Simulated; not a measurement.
This script for a ladder of basis sets of CH5BGe, SMILES [BH]1[CH2][GeH2]1 with the program through its Python package holds a mistake.

`ch5bge.py`:
```python
"""Basis-set convergence for CH5BGe."""

import dft as az
from ase import Atoms

FUNCTIONAL = "HF"

atoms = Atoms(["B", "C", "Ge", "H", "H", "H", "H", "H"], positions=[
    [-0.8804, 0.333, -0.5566],
    [0.1609, 0.787, 0.4664],
    [0.5721, -0.9652, 0.0617],
    [-1.8098, 0.6356, -1.2214],
    [-0.2323, 0.9365, 1.4733],
    [0.8822, 1.5551, 0.0738],
    [-0.1013, -2.1011, 0.8369],
    [1.5006, -1.238, -1.1899],
])
geometry = az.Crystal.molecule_from_ase(atoms)

job = geometry.calculation().functional(FUNCTIONAL)

energies = {}
for basis in ["cc-pVDZ", "cc-pVTZ"]:
    data = job.basis(gaussian=basis).run(threads=1).report
    size = data["n_frozen"] + data["n_occupied"][0] + data["n_virtual"][0]
    energies[basis] = (data["reference_energy_ev"] / 27.211386246, data["energy_ev"] / 27.211386246)
    print(f"{basis:14s} {size:4d} orbitals  reference {energies[basis][0]:14.6f} Ha  total {energies[basis][1]:14.6f} Ha")

last = energies["cc-pVTZ"][1]
for basis, (_, total) in energies.items():
    print(f"{basis:14s} lies {27.211386 * (total - last):9.4f} eV above cc-pVTZ")
```

```console
$ python ch5bge.py
Traceback (most recent call last):
  File "ch5bge.py", line 26, in <module>
    energies[basis] = (data["reference_energy_ev"] / 27.211386246, data["energy_ev"] / 27.211386246)
                                                                   ~~~~^^^^^^^^^^^^^
KeyError: 'energy_ev'
$ echo $?
1
```

What is wrong, and how is it mended?

The fault: the report has no such key (the free energy stands under free_energy_ev). The change:

The script, `ch5bge.py`:
```python
"""Basis-set convergence for CH5BGe."""

import dft as az
from ase import Atoms

FUNCTIONAL = "HF"

atoms = Atoms(["B", "C", "Ge", "H", "H", "H", "H", "H"], positions=[
    [-0.8804, 0.333, -0.5566],
    [0.1609, 0.787, 0.4664],
    [0.5721, -0.9652, 0.0617],
    [-1.8098, 0.6356, -1.2214],
    [-0.2323, 0.9365, 1.4733],
    [0.8822, 1.5551, 0.0738],
    [-0.1013, -2.1011, 0.8369],
    [1.5006, -1.238, -1.1899],
])
geometry = az.Crystal.molecule_from_ase(atoms)

job = geometry.calculation().functional(FUNCTIONAL)

energies = {}
for basis in ["cc-pVDZ", "cc-pVTZ"]:
    data = job.basis(gaussian=basis).run(threads=1).report
    size = data["n_frozen"] + data["n_occupied"][0] + data["n_virtual"][0]
    energies[basis] = (data["reference_energy_ev"] / 27.211386246, data["free_energy_ev"] / 27.211386246)
    print(f"{basis:14s} {size:4d} orbitals  reference {energies[basis][0]:14.6f} Ha  total {energies[basis][1]:14.6f} Ha")

last = energies["cc-pVTZ"][1]
for basis, (_, total) in energies.items():
    print(f"{basis:14s} lies {27.211386 * (total - last):9.4f} eV above cc-pVTZ")
```

The mended script runs so:

Running `python ch5bge.py` prints:
```text
cc-pVDZ          80 orbitals  reference   -2140.683328 Ha  total   -2140.683328 Ha
cc-pVTZ         173 orbitals  reference   -2140.773866 Ha  total   -2140.773866 Ha
cc-pVDZ        lies    2.4637 eV above cc-pVTZ
cc-pVTZ        lies    0.0000 eV above cc-pVTZ
```

Caveats:
- The drop along the ladder measures the basis error, and is no property of the molecule.
- The geometry is a force-field or estimated start, not a minimum of this method, and the last set is no limit. Much of the fall in a total is atomic energy, which cancels in bond and reaction energies.
- Finished in 3.6 s on 1 thread of Intel(R) Xeon(R) 6975P-C (Granite Rapids), with other jobs on the host, peak memory 0.43 GiB.
